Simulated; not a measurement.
# Pt3F2: a trial structure relaxed, part 2 of 3

Where does Pt3F2 go from the start given, Mg3P2 type (Pn-3m, No. 224)?

DFT PBE, scalar-relativistic, plane waves, PAW.

### Step 3. Coarse relaxation

input.yaml reads:

```yaml
crystal:
  lattice:
    - [5.3530004616, 0.0, 0.0]
    - [0.0, 5.3530004616, 0.0]
    - [0.0, 0.0, 5.3530004616]
  atoms:
    - { symbol: Pt, position: [0.0, 0.5, 0.5] }
    - { symbol: Pt, position: [0.0, 0.5, 0.0] }
    - { symbol: Pt, position: [0.5, 0.0, 0.5] }
    - { symbol: Pt, position: [0.0, 0.0, 0.5] }
    - { symbol: Pt, position: [0.5, 0.0, 0.0] }
    - { symbol: Pt, position: [0.5, 0.5, 0.0] }
    - { symbol: F, position: [0.25, 0.25, 0.25] }
    - { symbol: F, position: [0.25, 0.75, 0.75] }
    - { symbol: F, position: [0.75, 0.75, 0.25] }
    - { symbol: F, position: [0.75, 0.25, 0.75] }
basis:
  ecutwfc: 420
kpoints:
  mp_grid: { grid: [4, 4, 4] }
hamiltonian:
  xc: pbe
scf:
  occupations: { method: gaussian, width: 0.1 }
  lower_state_search: "off"
output:
  forces: true
  stress: true
  eigenvalues: true
relax:
  adjacent_minimum: "off"
  f_tol: 0.04
  max_steps: 70
  cell: { stress_tol: 0.4 }
```

Run with:

```bash
> dft run input.yaml --threads 1 --pin off --max-ram 2560MiB --backend cpu --events-out ev --progress --plain --runs-dir out
```

The program printed:

```text
Warning: RAYON_NUM_THREADS=1 ignored (pool sized by the plan → 1); use --threads N
Engine: dft, aarch64-unknown-linux-gnu
Pseudopotentials: kind: paw
Pseudopotential: Pt, paw, valence charge 18, recommended cutoff 420 eV (normal), Pt.paw
Pseudopotential: F, paw, valence charge 7, recommended cutoff 420 eV (normal), F.paw
Functional definition: PBE
  parameter kappa = 0.804
  parameter beta = 0.06672455060314922
  exchange = pbe_x(kappa = kappa, mu = beta*pi^2/3)
  correlation = pbe_c(beta = beta)
Crystal: 10 atoms, lattice volume = 153.388 Å³
Basis set: ecut = 420 eV, 2969 PW (Γ), exchange–correlation on 72×72×72 points (8 copies of the dense FFT grid, shifted against one another)
Bands: 82, of which v1, the nominal top of the filled ones, is band 68 counted from 1 (67 counted from 0)
Symmetry: 48 space group operations
Space group: Pn-3m (ITA 224), of the structure as read, at distance tolerance 5.4e-5 Å
k-points: 10 of 64
Non-local potential: Pt, projectors of the file, l = 0: 3, l = 1: 2, l = 2: 2, l = 3: 1
Non-local potential: F, projectors of the file, l = 0: 2, l = 1: 2, l = 2: 1
PAW form: soft (Blöchl's): semilocal exchange-correlation on the pseudo side does not see the compensation charge
PAW one-centre angular grid: Pt, 590 points (default); XC on 64 Gauss nodes
PAW one-centre angular grid: F, 110 points (default); XC on 64 Gauss nodes
Initial density: superposition of atomic densities (neutral atoms: chi_scale 0, normalization atom), corrected by the library's trained network
Initial wavefunctions: pseudopotential atomic-orbital guess
Functional: x = pbe(κ = 0.804, μ = 0.2195149727645171), c = pbe(β = 0.06672455060314922)
SCF iter   1: F=—  HF=-78352.167104 eV  |F-HF|=—  |Δ(HF+E_count)|=         —  Δρ=9.11e-3  dr2=2.40e-2  ethr=1.77e-3  ⟨swp⟩=5.9  Hψ=2891  notcnv=0  defer=9
preconditioner: auto → LDOS  [metal: Δε(μ)=0.083 eV  Ē_g=9.741 eV  σ=0.100 eV  W_gap=0.42  n_scr=56 (ndim 8)  ℏωp=28.1 eV  f_vac=0.076  D(μ)=16.54/eV (n_scr^D=250)  β→1.0]
SCF iter   2: F=—  HF=-78352.170736 eV  |F-HF|=—  |Δ(HF+E_count)|=   3.63e-3  Δρ=1.77e-3  dr2=2.43e-3  ethr=1.77e-5  ⟨swp⟩=2.2  Hψ=1377  notcnv=0  defer=14
SCF iter   3: F=—  HF=-78352.170257 eV  |F-HF|=—  |Δ(HF+E_count)|=   4.79e-4  Δρ=5.93e-4  dr2=5.64e-4  ethr=1.79e-6  ⟨swp⟩=2.0  Hψ=1353  notcnv=0  defer=14
SCF iter   4: F=—  HF=-78352.170144 eV  |F-HF|=—  |Δ(HF+E_count)|=   1.13e-4  Δρ=2.74e-4  dr2=1.28e-4  ethr=4.15e-7  ⟨swp⟩=2.8  Hψ=1423  notcnv=0  defer=14
SCF iter   5: F=—  HF=-78352.170129 eV  |F-HF|=—  |Δ(HF+E_count)|=   1.54e-5  Δρ=1.24e-4  dr2=2.39e-5  ethr=9.43e-8  ⟨swp⟩=1.7  Hψ=814  notcnv=0  defer=14
SCF iter   6: F=—  HF=-78352.170913 eV  |F-HF|=—  |Δ(HF+E_count)|=   7.84e-4  Δρ=3.03e-5  dr2=1.09e-6  ethr=1.76e-8  ⟨swp⟩=2.3  Hψ=1134  notcnv=0  defer=14
SCF iter   7: F=-78352.170913 eV  HF=-78352.170913 eV  |F-HF|=1.65e-8  |Δ(HF+E_count)|=   2.00e-7  Δρ=5.45e-6  dr2=3.69e-8  ethr=7.35e-11  ⟨swp⟩=7.7  Hψ=3518  notcnv=0
SCF 1 converged in 7 iterations: F = -78352.170913 eV  dr2 = 3.69e-8
relax step   1: F+E_penalty+E_count = -78352.17091279 eV  Δ(F+E_penalty+E_count) = +0.000e0 eV  max|allowed force component| = 2.013e-17 eV/Å  Δτ_max = 0.0000 Å  P = +17.543 GPa  Ω = 153.388 Å³  (7 SCF iters, dr2 threshold 1.00e-7 eV, accepted)
Crystal: 10 atoms, lattice volume = 176.933 Å³
Basis set: ecut = 420 eV, 3431 PW (Γ), exchange–correlation on 72×72×72 points (8 copies of the dense FFT grid, shifted against one another)
Initial density: handed on by an earlier stage of this run
Initial wavefunctions: those handed on with the density
iter 1 solved again at ethr=9.28e-4 eV; its pass at ethr=3.10e-3 eV (dr2=1.26e0 eV) is discarded
SCF iter   1: F=—  HF=-78353.313919 eV  |F-HF|=—  |Δ(HF+E_count)|=         —  Δρ=2.31e-2  dr2=1.26e0  ethr=9.28e-4  ⟨swp⟩=2.0  Hψ=3781  notcnv=0
preconditioner: auto → LDOS  [metal: Δε(μ)=0.010 eV  Ē_g=8.877 eV  σ=0.100 eV  W_gap=0.05  n_scr=56 (ndim 8)  ℏωp=26.2 eV  f_vac=0.098  D(μ)=27.39/eV (n_scr^D=460)  β→1.0]
SCF iter   2: F=—  HF=-78353.147575 eV  |F-HF|=—  |Δ(HF+E_count)|=   1.66e-1  Δρ=1.91e-2  dr2=6.58e-1  ethr=9.28e-4  ⟨swp⟩=2.0  Hψ=911  notcnv=0
SCF iter   3: F=—  HF=-78353.044111 eV  |F-HF|=—  |Δ(HF+E_count)|=   1.03e-1  Δρ=4.70e-3  dr2=5.76e-2  ethr=4.84e-4  ⟨swp⟩=2.0  Hψ=1048  notcnv=0  defer=37
SCF iter   4: F=—  HF=-78353.035528 eV  |F-HF|=—  |Δ(HF+E_count)|=   8.58e-3  Δρ=1.07e-3  dr2=1.27e-3  ethr=4.24e-5  ⟨swp⟩=2.2  Hψ=1029  notcnv=0  defer=37
SCF iter   5: F=—  HF=-78353.035579 eV  |F-HF|=—  |Δ(HF+E_count)|=   5.11e-5  Δρ=3.66e-4  dr2=1.42e-4  ethr=9.31e-7  ⟨swp⟩=2.0  Hψ=1156  notcnv=0  defer=37
SCF iter   6: F=—  HF=-78353.038303 eV  |F-HF|=—  |Δ(HF+E_count)|=   2.72e-3  Δρ=9.91e-5  dr2=1.41e-5  ethr=1.04e-7  ⟨swp⟩=3.0  Hψ=1600  notcnv=0  defer=37
SCF iter   7: F=-78353.038306 eV  HF=-78353.038306 eV  |F-HF|=4.26e-8  |Δ(HF+E_count)|=   2.77e-6  Δρ=1.61e-5  dr2=3.14e-7  ethr=7.35e-10  ⟨swp⟩=7.5  Hψ=3427  notcnv=0
SCF 2 converged in 7 iterations: F = -78353.038306 eV  dr2 = 3.14e-7
relax step   2: F+E_penalty+E_count = -78353.03830584 eV  Δ(F+E_penalty+E_count) = -8.674e-1 eV  max|allowed force component| = 1.717e-17 eV/Å  Δτ_max = 0.0000 Å  P = -2.592 GPa  Ω = 176.933 Å³  energy of the carried Pulay correction = -4.738e-2 eV  (7 SCF iters, dr2 threshold 1.00e-6 eV, accepted)
Crystal: 10 atoms, lattice volume = 173.506 Å³
Basis set: ecut = 420 eV, 3407 PW (Γ), exchange–correlation on 72×72×72 points (8 copies of the dense FFT grid, shifted against one another)
iter 1 solved again at ethr=1.77e-5 eV; its pass at ethr=3.10e-3 eV (dr2=2.41e-2 eV) is discarded
SCF iter   1: F=—  HF=-78353.080697 eV  |F-HF|=—  |Δ(HF+E_count)|=         —  Δρ=3.27e-3  dr2=2.36e-2  ethr=1.77e-5  ⟨swp⟩=1.2  Hψ=3215  notcnv=0
preconditioner: auto → LDOS  [metal: Δε(μ)=0.055 eV  Ē_g=8.855 eV  σ=0.100 eV  W_gap=0.30  n_scr=56 (ndim 8)  ℏωp=26.4 eV  f_vac=0.102  D(μ)=22.58/eV (n_scr^D=340)  β→1.0]
SCF iter   2: F=—  HF=-78353.077750 eV  |F-HF|=—  |Δ(HF+E_count)|=   2.95e-3  Δρ=2.48e-3  dr2=1.14e-2  ethr=1.74e-5  ⟨swp⟩=1.0  Hψ=820  notcnv=0
SCF iter   3: F=—  HF=-78353.076012 eV  |F-HF|=—  |Δ(HF+E_count)|=   1.74e-3  Δρ=8.70e-4  dr2=1.36e-3  ethr=8.39e-6  ⟨swp⟩=1.1  Hψ=823  notcnv=0
SCF iter   4: F=—  HF=-78353.075797 eV  |F-HF|=—  |Δ(HF+E_count)|=   2.15e-4  Δρ=3.31e-4  dr2=1.70e-4  ethr=1.00e-6  ⟨swp⟩=2.0  Hψ=1141  notcnv=0
SCF iter   5: F=—  HF=-78353.078171 eV  |F-HF|=—  |Δ(HF+E_count)|=   2.37e-3  Δρ=5.09e-5  dr2=3.84e-6  ethr=1.25e-7  ⟨swp⟩=2.5  Hψ=1310  notcnv=0
SCF iter   6: F=-78353.078173 eV  HF=-78353.078173 eV  |F-HF|=1.58e-8  |Δ(HF+E_count)|=   2.19e-6  Δρ=1.31e-5  dr2=1.94e-7  ethr=7.35e-10  ⟨swp⟩=5.7  Hψ=3048  notcnv=0
SCF 3 converged in 6 iterations: F = -78353.078173 eV  dr2 = 1.94e-7
relax step   3: F+E_penalty+E_count = -78353.07817312 eV  Δ(F+E_penalty+E_count) = -3.987e-2 eV  max|allowed force component| = 2.293e-17 eV/Å  Δτ_max = 0.0000 Å  P = -0.496 GPa  Ω = 173.506 Å³  energy of the carried Pulay correction = -4.091e-2 eV  (6 SCF iters, dr2 threshold 1.00e-6 eV, accepted)
[... 9 lines left out ...]
relax step   4: F+E_penalty+E_count = -78353.08087424 eV  Δ(F+E_penalty+E_count) = -2.701e-3 eV  max|allowed force component| = 2.658e-17 eV/Å  Δτ_max = 0.0000 Å  P = +0.019 GPa  Ω = 172.714 Å³  energy of the carried Pulay correction = -3.939e-2 eV  (5 SCF iters, dr2 threshold 6.16e-7 eV, accepted)
[... 12 lines left out ...]
relax step   5: F+E_penalty+E_count = -78353.16158212 eV  Δ(F+E_penalty+E_count) = -8.071e-2 eV  max|allowed force component| = 2.588e-17 eV/Å  Δτ_max = 0.0000 Å  P = +0.802 GPa  Ω = 172.714 Å³  stress off target by 8.02e-1 GPa  SCF on the basis re-selected at this cell (its energy is not comparable with the rows above)  (7 SCF iters)
[... 10 lines left out ...]
relax step   6: F+E_penalty+E_count = -78353.16250512 eV  Δ(F+E_penalty+E_count) = -9.230e-4 eV  max|allowed force component| = 2.569e-17 eV/Å  Δτ_max = 0.0000 Å  P = +0.076 GPa  Ω = 173.944 Å³  energy of the carried Pulay correction = -2.427e-3 eV  (5 SCF iters, dr2 threshold 1.00e-6 eV, accepted)
iter 1 solved again at ethr=1.38e-7 eV; its pass at ethr=3.10e-3 eV (dr2=1.87e-4 eV) is discarded
SCF iter   1: F=—  HF=-78353.164708 eV  |F-HF|=—  |Δ(HF+E_count)|=         —  Δρ=5.95e-5  dr2=1.64e-6  ethr=1.38e-7  ⟨swp⟩=3.9  Hψ=4867  notcnv=0
preconditioner: auto → LDOS  [metal: Δε(μ)=0.045 eV  Ē_g=8.854 eV  σ=0.100 eV  W_gap=0.24  n_scr=56 (ndim 8)  ℏωp=26.4 eV  f_vac=0.102  D(μ)=23.07/eV (n_scr^D=340)  β→1.0]
SCF iter   2: F=—  HF=-78353.164519 eV  |F-HF|=—  |Δ(HF+E_count)|=   1.89e-4  Δρ=1.13e-5  dr2=1.40e-7  ethr=1.21e-9  ⟨swp⟩=2.0  Hψ=1262  notcnv=0
SCF iter   3: F=—  HF=-78353.164519 eV  |F-HF|=—  |Δ(HF+E_count)|=   6.42e-9  Δρ=6.23e-6  dr2=4.35e-8  ethr=1.03e-10  ⟨swp⟩=2.0  Hψ=1229  notcnv=0
SCF iter   4: F=—  HF=-78353.164519 eV  |F-HF|=—  |Δ(HF+E_count)|=   3.19e-9  Δρ=3.54e-6  dr2=1.79e-8  ethr=3.20e-11  ⟨swp⟩=2.1  Hψ=1315  notcnv=0
SCF iter   5: F=-78353.164519 eV  HF=-78353.164519 eV  |F-HF|=4.98e-9  |Δ(HF+E_count)|=   2.15e-9  Δρ=1.92e-6  dr2=6.18e-9  ethr=4.71e-12  ⟨swp⟩=3.8  Hψ=2576  notcnv=0
SCF 7 converged in 5 iterations: F = -78353.164519 eV  dr2 = 6.18e-9
relax step   7: F+E_penalty+E_count = -78353.16451854 eV  Δ(F+E_penalty+E_count) = -2.013e-3 eV  max|allowed force component| = 2.599e-17 eV/Å  Δτ_max = 0.0000 Å  P = +0.080 GPa  Ω = 173.944 Å³  stress off target by 8.03e-2 GPa  SCF on the basis re-selected at this cell (its energy is not comparable with the rows above)  (5 SCF iters)
basis re-selected at this cell: Δ(F+E_penalty+E_count) = -2.013e-3 eV, ΔP = +0.005 GPa vs the last step (what re-selecting the basis moved, of the pressure what is left beyond the Pulay correction that the steps carried, after the strain that the cell walked since its last selection, with what the two solves' SCF thresholds leave and, on support functions, any second-order correction that the steps lacked; it is no measure of the basis error at this ecutwfc). This SCF's stress stands 8.03e-2 GPa from its target on what of the cell is left free (relax.cell.stress_tol is 4.00e-1 GPa) and its largest allowed force component is 2.60e-17 eV/Å (relax.f_tol is 4.00e-2 eV/Å): within both
SCF converged after 5 iterations
Free energy (F): -78353.164519 eV
Harris-Foulkes:  -78353.164519 eV  (|F-HF|=4.98e-9)
Internal energy: -78353.049181 eV  (E = F + TS)
E sigma→0 (E₀):  -78353.106850 eV
Entropy (-TS):   -0.115338 eV (-11.534 meV/atom)
Fermi energy:    11.227901 eV
--- Per-component energies (eV) ---
  E_band       = -1914.391617
  E_kinetic    = 4637.761491
  E_local      = -15840.035608  (includes V_loc(G=0)·N_el)
  E_nonlocal   = 1511.129592
  E_hartree    = 5985.967090
  E_xc         = -1870.244370
  E_vxc        = -2199.207833  (∫ρ·V_xc dr)
  E_paw        = -57527.600750  (= ΣΔE_a)
  E_vpaw       = -1995.983183  (= ΣTr[D̂ρ^β])
  E_aug_tail   = 0.008971  (compensation charges beyond the density's cutoff)
  E_ewald      = -15250.035597
  E_smearing   = -0.115338  (= −TS)
  E_closure    = 0.000000  (closes the sum)
  Σ components = -78353.164519   (vs F -78353.164519, Δ=0.00e0)
--- Forces (eV/Å), atoms counted from 1 ---
  atom   1  Pt    -0.00000000    -0.00000000    -0.00000000
  atom   2  Pt     0.00000000    -0.00000000     0.00000000
  atom   3  Pt    -0.00000000     0.00000000    -0.00000000
  atom   4  Pt    -0.00000000     0.00000000     0.00000000
  atom   5  Pt    -0.00000000     0.00000000     0.00000000
  atom   6  Pt     0.00000000    -0.00000000    -0.00000000
  atom   7  F      0.00000000     0.00000000    -0.00000000
  atom   8  F     -0.00000000     0.00000000     0.00000000
  atom   9  F      0.00000000     0.00000000     0.00000000
  atom  10  F     -0.00000000     0.00000000     0.00000000
  max |Σ_I F_I| component: 4.99e-18 eV/Å
--- Stress (GPa, compression-positive) ---
        0.080345       0.000000       0.000000
        0.000000       0.080345       0.000000
        0.000000       0.000000       0.080345
  P = ⅓ Tr σ = 0.0803 GPa (0.803 kbar)
--- Band table (eV; the first three rows and the last of 10) ---
  k-point 0: bands = ["-86.0411", "-86.0359", "-86.0359", "-86.0256", "-86.0256", "-86.0206", "-40.5107", "-40.5107", "-40.5107", "-40.5092", "-40.5092", "-40.5092", "-40.2785", "-40.2785", "-40.2785", "-40.2773", "-40.2773", "-40.2773", "-40.0790", "-40.0790", "-40.0790", "-40.0785", "-40.0785", "-40.0785", "-12.4494", "-12.3652", "-12.3652", "-12.3652", "3.8728", "3.8728", "4.7192", "4.7192", "4.7192", "5.2694", "5.2694", "5.2694", "5.4771", "6.2896", "6.2896", "6.2896", "6.6736", "7.0719", "7.0719", "7.2346", "8.1554", "8.1554", "8.1554", "8.8527", "8.8527", "9.3250", "10.2103", "10.2103", "10.2103", "10.2817", "10.2817", "10.2817", "10.5326", "10.5326", "10.5326", "10.6038", "10.6038", "10.7547", "10.9701", "10.9701", "10.9701", "11.2937", "11.2937", "11.2937", "11.4637", "11.4637", "12.5385", "14.4668", "14.4668", "14.4668", "14.8211", "14.8211", "17.6795", "17.6795", "18.0023", "18.3008", "18.3008", "18.3008"]
  k-point 1: bands = ["-86.0401", "-86.0364", "-86.0344", "-86.0271", "-86.0251", "-86.0216", "-40.5105", "-40.5105", "-40.5092", "-40.5092", "-40.4771", "-40.4756", "-40.3129", "-40.3117", "-40.2782", "-40.2782", "-40.2773", "-40.2773", "-40.0794", "-40.0794", "-40.0790", "-40.0786", "-40.0786", "-40.0786", "-12.4365", "-12.3770", "-12.3651", "-12.3651", "3.9309", "4.1022", "4.4717", "4.8016", "4.8016", "5.0813", "5.2100", "5.2100", "5.5694", "6.1427", "6.2576", "6.2576", "7.1825", "7.1827", "7.3429", "7.5058", "8.0692", "8.3948", "8.3948", "8.9435", "9.0419", "9.5285", "9.9599", "9.9599", "10.0109", "10.0109", "10.1290", "10.2341", "10.3525", "10.4919", "10.4919", "10.4970", "10.5440", "10.5794", "10.9840", "11.1287", "11.1287", "11.2001", "11.2001", "11.2092", "11.3081", "11.5123", "11.9241", "12.1255", "14.8735", "15.1576", "15.1576", "15.8260", "16.5943", "17.6022", "17.8732", "17.8732", "18.8062", "19.6341"]
  k-point 2: bands = ["-86.0380", "-86.0380", "-86.0308", "-86.0308", "-86.0236", "-86.0236", "-40.5102", "-40.5102", "-40.5093", "-40.5093", "-40.3954", "-40.3954", "-40.3940", "-40.3940", "-40.2778", "-40.2778", "-40.2776", "-40.2776", "-40.0796", "-40.0796", "-40.0788", "-40.0788", "-40.0787", "-40.0787", "-12.4063", "-12.4063", "-12.3650", "-12.3650", "4.1278", "4.1278", "4.6149", "4.6149", "4.9342", "4.9342", "5.1012", "5.1012", "5.8308", "5.8308", "6.2258", "6.2258", "7.3695", "7.3695", "7.7438", "7.7438", "8.8383", "8.8383", "9.0503", "9.0503", "9.4048", "9.4048", "9.5653", "9.5653", "9.6122", "9.6122", "9.8284", "9.8284", "10.3093", "10.3093", "10.3242", "10.3242", "10.5102", "10.5102", "10.6167", "10.6167", "11.0995", "11.0995", "11.2869", "11.2869", "11.2965", "11.2965", "11.6652", "11.6652", "15.0840", "15.0840", "16.4632", "16.4632", "16.7032", "16.7032", "17.2640", "17.2640", "19.4119", "19.4119"]
  k-point 9: bands = ["-86.0308", "-86.0308", "-86.0308", "-86.0308", "-86.0308", "-86.0308", "-40.3964", "-40.3964", "-40.3964", "-40.3953", "-40.3953", "-40.3953", "-40.3932", "-40.3932", "-40.3932", "-40.3924", "-40.3924", "-40.3924", "-40.0837", "-40.0817", "-40.0785", "-40.0785", "-40.0777", "-40.0777", "-12.3880", "-12.3880", "-12.3880", "-12.3740", "4.5210", "4.5210", "4.5210", "4.8886", "4.8886", "4.8886", "5.0017", "5.0017", "5.9912", "6.0007", "6.0007", "6.0007", "8.7769", "8.7769", "8.7769", "8.8522", "9.2672", "9.2672", "9.2672", "9.4051", "9.4051", "9.4051", "9.4183", "9.4183", "9.4268", "9.4268", "9.4268", "9.8405", "9.8405", "9.8405", "9.8616", "9.9679", "9.9679", "9.9679", "10.3132", "10.3132", "10.3132", "11.1326", "11.1326", "11.2231", "11.2231", "11.2231", "11.3955", "11.3955", "11.3955", "13.2131", "13.2131", "13.2131", "15.5603", "16.0816", "21.1926", "21.1926", "22.6426", "22.6426"]
--- Relaxed structure (5 steps of the walk, 5 accepted, 2 SCFs on fresh bases) ---
  F+E_penalty+E_count = -78353.16451854 eV   max|allowed force component| = 2.599e-17 eV/Å   (the final SCF, on the basis selected at the relaxed cell)
  cell:  # Å, volume = 173.9436 Å³
    - [5.582166989453964, 3.8518598887744713e-34, -2.0543252740130515e-33]
    - [-1.2839532962581572e-34, 5.582166989453964, -2.5679065925163143e-34]
    - [-2.3111159332646834e-33, -2.5679065925163143e-34, 5.582166989453964]
  atoms:
    - { symbol: Pt, position: [-1.611537542564689e-35, 0.5, 0.5] }
    - { symbol: Pt, position: [8.282553416437108e-35, 0.5, 1.7159267607651775e-33] }
    - { symbol: Pt, position: [0.5, -3.0252635364817153e-35, 0.5] }
    - { symbol: Pt, position: [-1.0606165687111775e-34, 5.369722731762231e-35, 0.5] }
    - { symbol: Pt, position: [0.5, 2.7856293093129954e-34, -1.3321922663728971e-33] }
    - { symbol: Pt, position: [0.5, 0.5, -3.6965813558117206e-35] }
    - { symbol: F, position: [0.25, 0.25, 0.25] }
    - { symbol: F, position: [0.25, 0.7500000000000001, 0.7500000000000001] }
    - { symbol: F, position: [0.7500000000000001, 0.7500000000000001, 0.25] }
    - { symbol: F, position: [0.7500000000000001, 0.25, 0.7500000000000001] }
```

It took 62 s on 1 thread of Arm Neoverse V1, shared host; peak memory 0.46 GiB.

Step by step:

```
step  E - E(step 1) (eV/cell)  largest force component (eV/Å)  pressure (GPa)  volume (Å³)
   1                   0.0000                          0.0000           17.54       153.39
   2                  -0.8674                          0.0000           -2.59       176.93
   3                  -0.9073                          0.0000           -0.50       173.51
   4                  -0.9100                          0.0000            0.02       172.71
   5                  -0.9907                          0.0000            0.80       172.71
   6                  -0.9916                          0.0000            0.08       173.94
   7                  -0.9936                          0.0000            0.08       173.94
```

Step 1 is the start. Steps 5, 7 each repeat the geometry before them on a plane-wave basis chosen anew, so the energy can jump there without any move.

|  | before | after | change |
| --- | --- | --- | --- |
| a (Å) | 5.353 | 5.582 | +4.3 % |
| b (Å) | 5.353 | 5.582 | +4.3 % |
| c (Å) | 5.353 | 5.582 | +4.3 % |
| volume (Å³/atom) | 15.34 | 17.39 | +13.4 % |
| shortest distance (Å) | 2.318 | 2.417 | +4.3 % |
| space group (0.01 Å) | Pn-3m | Pn-3m | same |

The run keeps the 48 symmetry operations of the start, so it could not have lowered the symmetry.

(Part 2 of 3 ends here.)
